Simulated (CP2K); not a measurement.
**CH6InN (SMILES C[NH][InH2]), run twice**

Aim: the energy of CH6InN at GFN1-xTB.

Program for the calculation: CP2K 2026.2.

**1. The structure to begin with**

CH6InN has 9 atoms, charge 0, and is taken as a singlet. SMILES: `C[NH][InH2]`. The shape comes from GFN2-xTB, which is rough for such elements, and wasn't checked as a minimum. This is one conformer, not always the lowest.

Bond lengths: C1–N2 1.455 Å, N2–In3 2.028 Å, C1–H4 1.095 Å, C1–H5 1.096 Å, C1–H6 1.099 Å, N2–H7 1.014 Å, In3–H8 1.715 Å, In3–H9 1.715 Å. Some angles: C1–N2–In3 121.3°, C1–N2–H7 110.9°, In3–N2–H7 117.8°, N2–C1–H4 108.7°, N2–C1–H5 110.4°, N2–C1–H6 113.3°, N2–In3–H8 119.5°, N2–In3–H9 118.1°, H4–C1–H5 107.9°, H4–C1–H6 108.3°.

**2. First attempt**

Contents of run.inp:

```
&GLOBAL
    PROJECT_NAME run
    RUN_TYPE ENERGY
    PRINT_LEVEL MEDIUM
&END GLOBAL
&FORCE_EVAL
    METHOD QS
    &DFT
        &QS
            METHOD XTB
            EPS_DEFAULT 1.0E-10
            &XTB
                GFN_TYPE 1
                CHECK_ATOMIC_CHARGES F
            &END XTB
        &END QS
        &POISSON
            PERIODIC NONE
            POISSON_SOLVE ANALYTIC
        &END POISSON
        &SCF
            SCF_GUESS ATOMIC
            EPS_SCF 1.0E-06
            MAX_SCF 150
            ADDED_MOS 8
            &DIAGONALIZATION
                ALGORITHM STANDARD
            &END DIAGONALIZATION
            &MIXING
                METHOD DIRECT_P_MIXING
                ALPHA 0.4
            &END MIXING
        &END SCF
        &PRINT
            &MOMENTS
                PERIODIC F
                REFERENCE COM
                MAX_MOMENT 1
            &END MOMENTS
            &MO ON
                ENERGIES T
                OCCUPATION_NUMBERS T
                NDIGITS 6
                &EACH
                    QS_SCF 0
                &END EACH
                ADD_LAST NUMERIC
            &END MO
            &HIRSHFELD OFF
            &END HIRSHFELD
        &END PRINT
    &END DFT
    &SUBSYS
        &CELL
            ABC 13.8 16.5 16.2
            PERIODIC NONE
        &END CELL
        &COORD
            C     -0.293930     1.055610    -0.767520
            N      0.038220    -0.352120    -0.613360
            In     0.287620    -1.181670     1.220760
            H     -0.818100     1.392810     0.133000
            H     -0.965660     1.197500    -1.621740
            H      0.586670     1.696040    -0.913850
            H      0.649700    -0.662910    -1.360470
            H      0.883210    -2.785410     1.347290
            H     -0.367720    -0.359840     2.575900
        &END COORD
        &TOPOLOGY
            &CENTER_COORDINATES
            &END CENTER_COORDINATES
        &END TOPOLOGY
    &END SUBSYS
&END FORCE_EVAL
```

Command:

```
OMP_NUM_THREADS=1 cp2k.psmp -i run.inp > run.out 2>&1
```

What it wrote:

```text
Possible matches for unknown keyword

 POISSON_SOLVE

   keyword POISSON_SOLVER in section %__ROOT__%FORCE_EVAL%DFT%POISSON score:  109
   keyword POISSON_SOLVER in section %__ROOT__%FORCE_EVAL%MM%POISSON score:  109
   keyword POISSON_SOLVER in section %__ROOT__%FORCE_EVAL%QMMM%PERIODIC%POISSON score:  109
   keyword POISSON in section %__ROOT__%FORCE_EVAL%DFT%POISSON score:  104
   keyword POISSON in section %__ROOT__%FORCE_EVAL%MM%POISSON score:  104

 *******************************************************************************
 *   ___                                                                       *
 *  /   \                                                                      *
 * [ABORT]                                                                     *
 *  \___/        found an unknown keyword POISSON_SOLVE in section POISSON     *
 *    |                                                                        *
 *  O/|                                                                        *
 * /| |                                                                        *
 * / \                                               input/input_parsing.F:253 *
 *******************************************************************************

 ===== Routine Calling Stack =====

            5 section_vals_parse
            4 section_vals_parse
            3 section_vals_parse
            2 section_vals_parse
            1 read_input

Program received signal SIGABRT: Process abort signal.

Backtrace for this error:
#0  0x4da4d382f957 in ???
#1  0x4da4f40e4cac in __pthread_kill_implementation
#2  0x4da4f408bfb7 in raise
#3  0x4da4f4075d37 in abort
#4  0x4da4d3f02d83 in ???
#5  0x4da4d3f04297 in ???
#6  0x4da4d40742b7 in ???
#7  0x4da4d40738f7 in ???
#8  0x4da4d40738f7 in ???
#9  0x4da4d40738f7 in ???
#10  0x4da4d3949807 in ???
#11  0x4da4d41b4e8b in ???
#12  0x4da4d41b9d0b in ???
#13  0x4da4d38d0db3 in ???
#14  0x4da4d38cef13 in ???
#15  0x4da4f4076573 in __libc_start_call_main
#16  0x4da4f4076657 in __libc_start_main_impl
#17  0x4da4d38cf06f in ???
#18  0xffffffffffffffff in ???
```

Wall time 0.32 s (1 thread of Arm Neoverse V1, shared host).

**3. What went wrong**

The program refused the input.

The log says `\___/        found an unknown keyword POISSON_SOLVE in section POISSON`. The fault: the input text is malformed or holds a word that the program doesn't know.

**4. The mended input**

Contents of qs.inp:

```
&GLOBAL
    PROJECT qs
    RUN_TYPE ENERGY
    PRINT_LEVEL MEDIUM
&END

&FORCE_EVAL
    METHOD QS
    &DFT
        &QS
            METHOD XTB
            EPS_DEFAULT 1.0E-10
            &XTB
                GFN_TYPE 1
                CHECK_ATOMIC_CHARGES F
            &END
        &END
        &POISSON
            PERIODIC NONE
            POISSON_SOLVER ANALYTIC
        &END
        &SCF
            SCF_GUESS ATOMIC
            EPS_SCF 1.0E-06
            MAX_SCF 150
            ADDED_MOS 8
            &DIAGONALIZATION
                ALGORITHM STANDARD
            &END
            &MIXING
                METHOD DIRECT_P_MIXING
                ALPHA 0.4
            &END
        &END
        &PRINT
            &MOMENTS
                PERIODIC F
                REFERENCE COM
                MAX_MOMENT 1
            &END
            &MO ON
                ENERGIES T
                OCCUPATION_NUMBERS T
                NDIGITS 6
                &EACH
                    QS_SCF 0
                &END
                ADD_LAST NUMERIC
            &END
            &HIRSHFELD OFF
            &END
        &END
    &END
    &SUBSYS
        &CELL
            ABC 13.8 16.5 16.2
            PERIODIC NONE
        &END
        &COORD
            C     -0.293930     1.055610    -0.767520
            N      0.038220    -0.352120    -0.613360
            In     0.287620    -1.181670     1.220760
            H     -0.818100     1.392810     0.133000
            H     -0.965660     1.197500    -1.621740
            H      0.586670     1.696040    -0.913850
            H      0.649700    -0.662910    -1.360470
            H      0.883210    -2.785410     1.347290
            H     -0.367720    -0.359840     2.575900
        &END
        &TOPOLOGY
            &CENTER_COORDINATES
            &END
        &END
    &END
&END
```

Command:

```
OMP_NUM_THREADS=1 cp2k.psmp -i qs.inp > qs.out 2>&1
```

What it wrote:

```text
CP2K| version string:                                       CP2K version 2026.2
[...]
 GLOBAL| Method name                                                        CP2K
[...]
 GLOBAL| Run type                                                         ENERGY
[...]
                             - Atoms:                                          9
[...]
                             - Spherical basis functions:                     29
[...]
 Number of electrons:                                                         18
[...]
     1 P_Mix/Diag. 0.40E+00    0.0     0.71828757        -9.9520992853 -9.95E+00
[...]
    12 DIIS/Diag.  0.29E-06    0.0     0.00000029       -10.0303683271 -1.03E-11
  *** SCF run converged in    12 steps ***
[...]
 TB_DIPOLE| Moment [Debye]          0.68696638      -0.40947856       0.95275814
 TB_DIPOLE| Derivative [a.u.]       0.00000000       0.00000000       0.00000000
[...]
 ENERGY| Total FORCE_EVAL ( QS ) energy [hartree]            -10.030368327091534
[...]
```

Wall time 0.36 s (1 thread of Arm Neoverse V1, shared host).

**5. What came out**

Level: GFN1-xTB.

```
                                 quantity         value
                             total energy  -10.03037 Eh
dipole moment (from atomic charges alone)        1.24 D
                              HOMO energy      -9.36 eV
                              LUMO energy      -4.64 eV
                            HOMO–LUMO gap       4.72 eV
                        dispersion energy  -5.61 kJ/mol
```
